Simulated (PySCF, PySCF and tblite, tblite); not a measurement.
# C₈H₄F₂S₂: telling isomers apart by computed NMR, part 3 of 4

PySCF and tblite. Atoms count from 0. The steps go on from the part before.

### 10 GFN2-xTB relaxation, isomer C, conformer 1

The job: settings as JSON, then the geometry in Å.

```
{"job": {"xc": "GFN2-xTB", "basis": "xTB", "kind": "relax"}, "charge": 0, "multiplicity": 1}
C      2.979800    -0.726500     0.070900
C      3.129100     0.626600    -0.170700
S      1.643900     1.436900    -0.252900
C      0.731100     0.000600     0.000300
C      1.599800    -1.068900     0.174300
F      1.207400    -2.329900     0.402300
C     -0.714600     0.005600     0.034100
S     -1.632600    -1.417500    -0.265800
C     -3.119800    -0.606900    -0.066300
C     -2.921900     0.715500     0.227800
F     -3.918400     1.584700     0.429200
C     -1.556600     1.076000     0.287100
H      3.784000    -1.423600     0.180800
H      4.064500     1.167500    -0.281000
H     -4.070200    -1.113600    -0.168100
H     -1.213000     2.082600     0.519500
```

The log of the run:

```text
step      E/eV     max force
  0    -954.94935    1.367
  1    -955.00209    0.582
  2    -955.01034    0.254
  3    -955.01390    0.194
  4    -955.01870    0.163
  5    -955.02075    0.127
  6    -955.02278    0.108
  7    -955.02428    0.086
  8    -955.02546    0.075
  9    -955.02618    0.077
 10    -955.02668    0.066
 11    -955.02708    0.048
 12    -955.02746    0.060
 13    -955.02784    0.052
 14    -955.02816    0.051
 15    -955.02842    0.035
 16    -955.02842    0.035
 17    -955.02854    0.029
 18    -955.02885    0.038
 19    -955.02900    0.043
 20    -955.02933    0.043
 21    -955.02967    0.055
 22    -955.03017    0.067
 23    -955.03076    0.073
 24    -955.03144    0.067
 25    -955.03214    0.077
 26    -955.03288    0.074
 27    -955.03374    0.093
 28    -955.03480    0.095
 29    -955.03617    0.100
 30    -955.03792    0.104
 31    -955.04024    0.130
 32    -955.04336    0.148
 33    -955.04687    0.132
 34    -955.04916    0.091
 35    -955.04996    0.090
 36    -955.05101    0.089
 37    -955.05194    0.082
 38    -955.05320    0.044
 39    -955.05341    0.039
 40    -955.05362    0.030
 41    -955.05374    0.033
 42    -955.05391    0.027
 43    -955.05400    0.018
 44    -955.05404    0.015
 45    -955.05407    0.013
 46    -955.05409    0.011
 47    -955.05410    0.008
 48    -955.05411    0.007
 49    -955.05412    0.007
 50    -955.05413    0.008
 51    -955.05414    0.009
 52    -955.05415    0.008
 53    -955.05416    0.008
 54    -955.05417    0.008
 55    -955.05419    0.011
 56    -955.05421    0.014
 57    -955.05424    0.011
 58    -955.05426    0.009
 59    -955.05427    0.009
 60    -955.05428    0.009
 61    -955.05429    0.008
 62    -955.05429    0.006
 63    -955.05430    0.007
 64    -955.05430    0.005
 65    -955.05431    0.004
 66    -955.05431    0.003
```

Hardware: 1 thread of Arm Neoverse V2, shared host.

The energy fell by 0.105 eV, and the atoms moved 0.25 Å (root mean square).

**GFN2-xTB relaxation, isomer C, conformer 2**

The job: settings as JSON, then the geometry in Å.

```
{"job": {"xc": "GFN2-xTB", "basis": "xTB", "kind": "relax"}, "charge": 0, "multiplicity": 1}
C     -2.964200     0.250000     0.253800
C     -3.095900     0.091600    -1.115100
S     -1.558800    -0.103100    -1.858200
C     -0.713400     0.050700    -0.378400
C     -1.617600     0.222400     0.665100
F     -1.268500     0.370100     1.941600
C      0.732000    -0.034500    -0.275000
S      1.782500     0.129800    -1.632600
C      3.189500    -0.078000    -0.689600
C      2.859900    -0.258100     0.630700
F      3.779000    -0.439700     1.583700
C      1.470600    -0.239900     0.883800
H     -3.817200     0.389400     0.934100
H     -3.992900     0.064700    -1.698600
H      4.164000    -0.040400    -1.136400
H      1.043400    -0.366100     1.879700
```

The log of the run:

```text
step      E/eV     max force
  0    -954.95011    1.305
  1    -955.00942    0.455
  2    -955.01832    0.260
  3    -955.02176    0.169
  4    -955.02484    0.124
  5    -955.02684    0.134
  6    -955.02851    0.112
  7    -955.02952    0.064
  8    -955.03013    0.057
  9    -955.03051    0.052
 10    -955.03081    0.056
 11    -955.03105    0.047
 12    -955.03124    0.043
 13    -955.03143    0.037
 14    -955.03143    0.037
 15    -955.03153    0.028
 16    -955.03170    0.025
 17    -955.03175    0.027
 18    -955.03188    0.027
 19    -955.03203    0.030
 20    -955.03221    0.034
 21    -955.03250    0.047
 22    -955.03292    0.059
 23    -955.03339    0.055
 24    -955.03382    0.055
 25    -955.03420    0.056
 26    -955.03461    0.045
 27    -955.03504    0.057
 28    -955.03541    0.049
 29    -955.03562    0.032
 30    -955.03572    0.026
 31    -955.03579    0.026
 32    -955.03587    0.026
 33    -955.03598    0.037
 34    -955.03613    0.043
 35    -955.03633    0.043
 36    -955.03656    0.045
 37    -955.03683    0.043
 38    -955.03712    0.040
 39    -955.03738    0.046
 40    -955.03762    0.048
 41    -955.03788    0.045
 42    -955.03824    0.054
 43    -955.03872    0.070
 44    -955.03923    0.079
 45    -955.03968    0.068
 46    -955.04007    0.046
 47    -955.04038    0.041
 48    -955.04062    0.042
 49    -955.04084    0.036
 50    -955.04105    0.036
 51    -955.04129    0.034
 52    -955.04153    0.029
 53    -955.04171    0.027
 54    -955.04180    0.020
 55    -955.04188    0.022
 56    -955.04195    0.024
 57    -955.04200    0.017
 58    -955.04204    0.012
 59    -955.04206    0.010
 60    -955.04208    0.010
 61    -955.04210    0.006
 62    -955.04210    0.004
 63    -955.04210    0.004
```

Gain 0.092 eV; displacement 0.18 Å root mean square.

### 11 Shieldings, isomer C, conformer 1: PBE0/pcSseg-1

The job: settings as JSON, then the geometry in Å.

```
{"job": {"xc": "PBE0", "basis": "pcSseg-1", "kind": "nmr", "pop": false}, "charge": 0, "multiplicity": 1}
C      2.950045    -0.719583    -0.008108
C      3.124814     0.626836     0.015383
S      1.635614     1.482633     0.066690
C      0.720372     0.004892     0.057430
C      1.585116    -1.063163     0.016586
F      1.163800    -2.336748     0.001483
C     -0.707775     0.005757     0.087131
S     -1.614652    -1.479983     0.074153
C     -3.100391    -0.628327     0.121771
C     -2.890729     0.716477     0.145269
F     -3.889994     1.610005     0.183877
C     -1.537756     1.096936     0.125976
H      3.740777    -1.445414    -0.041802
H      4.044735     1.175427     0.005969
H     -4.033842    -1.152579     0.129790
H     -1.197732     2.115777     0.139934
```

The log of the run:

```text
coarse grid: 16592 points
cycle   1  E = -1302.2245361460  dE =  2.588e+00  |g| = 5.995e-01  |ddm| = 4.642e+00
cycle   2  E = -1302.1904586217  dE =  3.408e-02  |g| = 7.689e-01  |ddm| = 1.225e+00
cycle   3  E = -1302.2883982266  dE = -9.794e-02  |g| = 9.442e-02  |ddm| = 7.306e-01
cycle   4  E = -1302.2893388465  dE = -9.406e-04  |g| = 6.529e-02  |ddm| = 1.738e-01
cycle   5  E = -1302.2904314304  dE = -1.093e-03  |g| = 1.431e-02  |ddm| = 8.724e-02
cycle   6  E = -1302.2904724151  dE = -4.098e-05  |g| = 5.777e-03  |ddm| = 1.788e-02
cycle   7  E = -1302.2904803004  dE = -7.885e-06  |g| = 1.312e-03  |ddm| = 7.413e-03
final grid: 157856 points
cycle   8  E = -1302.3781101816  dE = -3.404e-05  |g| = 1.192e-02  |ddm| = 5.850e-02
cycle   9  E = -1302.3780652508  dE =  4.493e-05  |g| = 1.791e-02  |ddm| = 3.257e-02
cycle  10  E = -1302.3781451234  dE = -7.987e-05  |g| = 1.337e-03  |ddm| = 2.187e-02
cycle  11  E = -1302.3781454699  dE = -3.465e-07  |g| = 4.582e-04  |ddm| = 1.668e-03
cycle  12  E = -1302.3781455195  dE = -4.964e-08  |g| = 1.583e-04  |ddm| = 6.606e-04
cycle  13  E = -1302.3781455246  dE = -5.095e-09  |g| = 5.945e-05  |ddm| = 2.137e-04
cycle  14  E = -1302.3781455255  dE = -8.158e-10  |g| = 1.705e-05  |ddm| = 8.970e-05
converged SCF energy = -1302.3781455255

GIAO shielding tensors (ppm)
atom      isotropic    diamagn.    paramagn.     s11        s22        s33       span
  0 C       63.180     255.822    -192.641     -8.550     50.100    147.991    156.541
  1 C       58.502     264.832    -206.330    -36.872     55.347    157.031    193.903
  2 S      319.604    1057.482    -737.878    177.200    376.260    405.352    228.152
  3 C       59.015     263.440    -204.425      7.559     37.724    131.762    124.203
  4 C       22.919     244.213    -221.294    -24.977     32.219     61.513     86.490
  5 F      307.542     475.609    -168.067    202.831    289.984    429.812    226.981
  6 C       45.037     259.099    -214.061    -28.321     23.073    140.360    168.681
  7 S      319.220    1056.833    -737.612    170.883    357.630    429.148    258.265
  8 C       75.527     267.778    -192.251      1.213     77.652    147.717    146.503
  9 C       19.896     255.052    -235.157    -41.514     39.701     61.500    103.014
 10 F      309.351     469.890    -160.540    199.276    318.573    410.204    210.928
 11 C       71.239     251.987    -180.748     10.448     57.851    145.418    134.970
 12 H       24.773      29.024      -4.251     21.526     25.442     27.351      5.824
 13 H       24.784      30.348      -5.564     21.822     24.680     27.851      6.029
 14 H       25.136      29.624      -4.488     21.700     25.757     27.950      6.250
 15 H       24.576      31.356      -6.780     19.507     25.297     28.923      9.416
```

Run time: 38 s. Hardware: 1 thread of Arm Neoverse V2, shared host.

In short: HOMO -6.25 eV, LUMO -1.72 eV; dipole 2.18 D.

### 12 Shieldings, isomer C, conformer 2: PBE0/pcSseg-1

The job: settings as JSON, then the geometry in Å.

```
{"job": {"xc": "PBE0", "basis": "pcSseg-1", "kind": "nmr", "pop": false}, "charge": 0, "multiplicity": 1}
C     -2.973291     0.182400     0.236414
C     -3.053249     0.199771    -1.119454
S     -1.510980     0.107413    -1.868648
C     -0.701887     0.042281    -0.333168
C     -1.638890     0.092906     0.673544
F     -1.319009     0.060377     1.976274
C      0.722043    -0.045966    -0.225623
S      1.720412    -0.093493    -1.652099
C      3.150563    -0.185091    -0.712400
C      2.855158    -0.178988     0.615987
F      3.795408    -0.241120     1.569112
C      1.482504    -0.100589     0.914431
H     -3.810931     0.230510     0.906703
H     -3.931588     0.261472    -1.729382
H      4.113442    -0.237391    -1.177442
H      1.092697    -0.085548     1.914340
```

The log of the run:

```text
coarse grid: 16592 points
cycle   1  E = -1302.2224274386  dE =  2.586e+00  |g| = 6.029e-01  |ddm| = 4.652e+00
cycle   2  E = -1302.1812777231  dE =  4.115e-02  |g| = 7.878e-01  |ddm| = 1.287e+00
cycle   3  E = -1302.2869510778  dE = -1.057e-01  |g| = 1.012e-01  |ddm| = 8.118e-01
cycle   4  E = -1302.2882330615  dE = -1.282e-03  |g| = 6.809e-02  |ddm| = 1.898e-01
cycle   5  E = -1302.2893861693  dE = -1.153e-03  |g| = 1.500e-02  |ddm| = 8.403e-02
cycle   6  E = -1302.2894309201  dE = -4.475e-05  |g| = 6.218e-03  |ddm| = 1.934e-02
cycle   7  E = -1302.2894398763  dE = -8.956e-06  |g| = 1.550e-03  |ddm| = 7.610e-03
final grid: 157856 points
cycle   8  E = -1302.3776382330  dE = -4.013e-05  |g| = 1.077e-02  |ddm| = 6.015e-02
cycle   9  E = -1302.3775979540  dE =  4.028e-05  |g| = 1.654e-02  |ddm| = 2.878e-02
cycle  10  E = -1302.3776655610  dE = -6.761e-05  |g| = 1.436e-03  |ddm| = 2.079e-02
cycle  11  E = -1302.3776660625  dE = -5.014e-07  |g| = 5.839e-04  |ddm| = 2.405e-03
cycle  12  E = -1302.3776661463  dE = -8.385e-08  |g| = 9.020e-05  |ddm| = 6.366e-04
cycle  13  E = -1302.3776661471  dE = -7.467e-10  |g| = 5.513e-05  |ddm| = 1.382e-04
cycle  14  E = -1302.3776661478  dE = -6.830e-10  |g| = 1.192e-05  |ddm| = 7.665e-05
converged SCF energy = -1302.3776661478

GIAO shielding tensors (ppm)
atom      isotropic    diamagn.    paramagn.     s11        s22        s33       span
  0 C       62.801     255.542    -192.742     -8.900     50.248    147.053    155.953
  1 C       59.085     264.965    -205.880    -34.211     54.654    156.813    191.024
  2 S      320.287    1056.759    -736.473    176.807    382.449    401.603    224.796
  3 C       59.349     263.457    -204.108      6.277     40.132    131.638    125.360
  4 C       23.285     243.558    -220.274    -23.570     31.936     61.488     85.057
  5 F      306.189     476.757    -170.568    198.097    297.077    423.394    225.297
  6 C       44.839     258.797    -213.959    -26.714     24.585    136.646    163.360
  7 S      333.297    1056.880    -723.583    184.137    405.959    409.794    225.658
  8 C       78.955     267.149    -188.194      9.427     79.390    148.049    138.622
  9 C       18.795     255.103    -236.308    -43.366     40.677     59.073    102.439
 10 F      305.607     470.488    -164.881    196.885    318.412    401.524    204.640
 11 C       67.628     250.049    -182.421      6.475     44.923    151.485    145.010
 12 H       24.752      29.229      -4.477     21.538     25.359     27.358      5.820
 13 H       24.847      30.139      -5.292     21.837     24.624     28.079      6.241
 14 H       25.302      29.381      -4.079     21.665     25.660     28.582      6.917
 15 H       24.243      31.794      -7.551     18.955     25.327     28.446      9.491
```

It took 38 s on 1 thread of Arm Neoverse V2, shared host.

In short: HOMO -6.27 eV, LUMO -1.74 eV; dipole 2.45 D.

### 13 Averages, isomer C: properties at PBE0/pcSseg-1

The job: settings as JSON, then the geometry in Å.

```
{"job": {"study": "conf", "smiles": "Fc1csc(-c2sccc2F)c1", "search": {"seed": 2201, "n_embed": 200, "ff_keep": 30, "window": 2.5, "nmax": 7, "temps": [250, 298.15, 350], "t_ref": 298.15, "order": 0.001}, "level": {"nmr": {"xc": "PBE0", "basis": "pcSseg-1"}}, "kind": "conf"}, "charge": 0, "multiplicity": 1}
C      2.950045    -0.719583    -0.008108
C      3.124814     0.626836     0.015383
S      1.635614     1.482633     0.066690
C      0.720372     0.004892     0.057430
C      1.585116    -1.063163     0.016586
F      1.163800    -2.336748     0.001483
C     -0.707775     0.005757     0.087131
S     -1.614652    -1.479983     0.074153
C     -3.100391    -0.628327     0.121771
C     -2.890729     0.716477     0.145269
F     -3.889994     1.610005     0.183877
C     -1.537756     1.096936     0.125976
H      3.740777    -1.445414    -0.041802
H      4.044735     1.175427     0.005969
H     -4.033842    -1.152579     0.129790
H     -1.197732     2.115777     0.139934
```

The log of the run:

```text
conformer  sym    E(xTB)   E(DFT)   G(298.15 K)  weight  dipole/D
    1     Cs      0.000    0.000    0.000   0.6248    2.181
    2     Cs      0.282    0.311    0.302   0.3752    2.450

mean shielding (ppm) by class
class atoms           250 K   298.15 K      350 K
  0 C  0             63.048     63.038     63.029
  1 C  1             58.705     58.721     58.734
  2 S  2            319.841     319.86    319.875
  3 C  3             59.131      59.14     59.148
  4 C  4             23.046     23.056     23.064
  5 F  5            307.072    307.035    307.005
  6 C  6             44.968     44.963     44.959
  7 S  7            324.117    324.502     324.81
  8 C  8              76.72     76.814     76.888
  9 C  9             19.513     19.483     19.458
 10 F  10           308.048    307.946    307.864
 11 C  11            69.983     69.884     69.805
 12 H  12            24.766     24.765     24.765
 13 H  13            24.806     24.808     24.809
 14 H  14            25.194     25.198     25.202
 15 H  15             24.46     24.451     24.443
```

Hardware: 1 thread of Arm Neoverse V2, shared host.

The search (ETKDG and KDG, MMFF94s, GFN2-xTB) embedded 200 structures, kept 2 distinct ones after the force field and 2 after xTB; 2 were carried on (window 2.5 kcal/mol at the search's own energies). Energies: PBE0/pcSseg-1 with D3(BJ).

Conformer by conformer (298 K):

```csv
no.,group,mirror pair,ΔE xTB,ΔE DFT,ΔG,weight (%),μ (D),S2–C3–C6–S7 (°),"A, B, C (GHz)"
1,Cs,no,0.00,0.00,0.00,62.5,2.18,180,"1.46, 0.49, 0.37"
2,Cs,no,0.28,0.31,0.30,37.5,2.45,0,"1.46, 0.49, 0.37"
```

Energies in kcal/mol. ΔG holds xTB vibrations and rotation, symmetry numbers and mirror pairs.

Weights (%) by temperature:

```
no.  250 K  298 K  350 K
  1   65.2   62.5   60.3
  2   34.8   37.5   39.7
```

Other ways of weighting, at the same temperature:

```
                                  scheme    1   2  mean μ (D)
                         DFT free energy   62  38        2.28
            DFT energy, symmetry counted   63  37        2.28
                        DFT energy alone   63  37        2.28
            xTB energy, symmetry counted   62  38        2.28
                         xTB free energy   61  39        2.29
                   lowest conformer only  100   0        2.18
                           equal weights   50  50        2.32
conformers found from three starts alone  100   0        2.18
```

Shifts against references run at the same level (33S CS2 504, 1H TMS 31.72, 13C TMS 186.9, 19F CFCl3 170.9 ppm of shielding), by class of atoms, at 298 K:

| atoms | environment | no. 1 | no. 2 | average |
| --- | --- | --- | --- | --- |
| C9 | aromatic carbon bearing fluorine | 167.0 | 168.1 | 167.4 |
| C4 | aromatic carbon bearing fluorine | 164.0 | 163.6 | 163.9 |
| C6 | substituted aromatic carbon next to the ring sulfur | 141.9 | 142.1 | 142.0 |
| C1 | aromatic CH next to the ring sulfur | 128.4 | 127.8 | 128.2 |
| C3 | substituted aromatic carbon next to the ring sulfur | 127.9 | 127.6 | 127.8 |
| C0 | aromatic CH | 123.7 | 124.1 | 123.9 |
| C11 | aromatic CH | 115.7 | 119.3 | 117.0 |
| C8 | aromatic CH next to the ring sulfur | 111.4 | 108.0 | 110.1 |
| H15 | hydrogen on an aromatic CH | 7.14 | 7.47 | 7.27 |
| H12 | hydrogen on an aromatic CH | 6.94 | 6.96 | 6.95 |
| H13 | hydrogen on an aromatic CH next to the ring sulfur | 6.93 | 6.87 | 6.91 |
| H14 | hydrogen on an aromatic CH next to the ring sulfur | 6.58 | 6.41 | 6.52 |
| S2 | aromatic ring sulfur | 184 | 183 | 184 |
| S7 | aromatic ring sulfur | 185 | 170 | 179 |
| F5 | aryl fluorine | -136.6 | -135.2 | -136.1 |
| F10 | aryl fluorine | -138.4 | -134.7 | -137.0 |

Effective distances for nuclear Overhauser effects, ⟨r⁻⁶⟩^(−1/6) over all pairs of two classes (Å): H12···H13 2.64.

(Continued in part 4 of 4.)
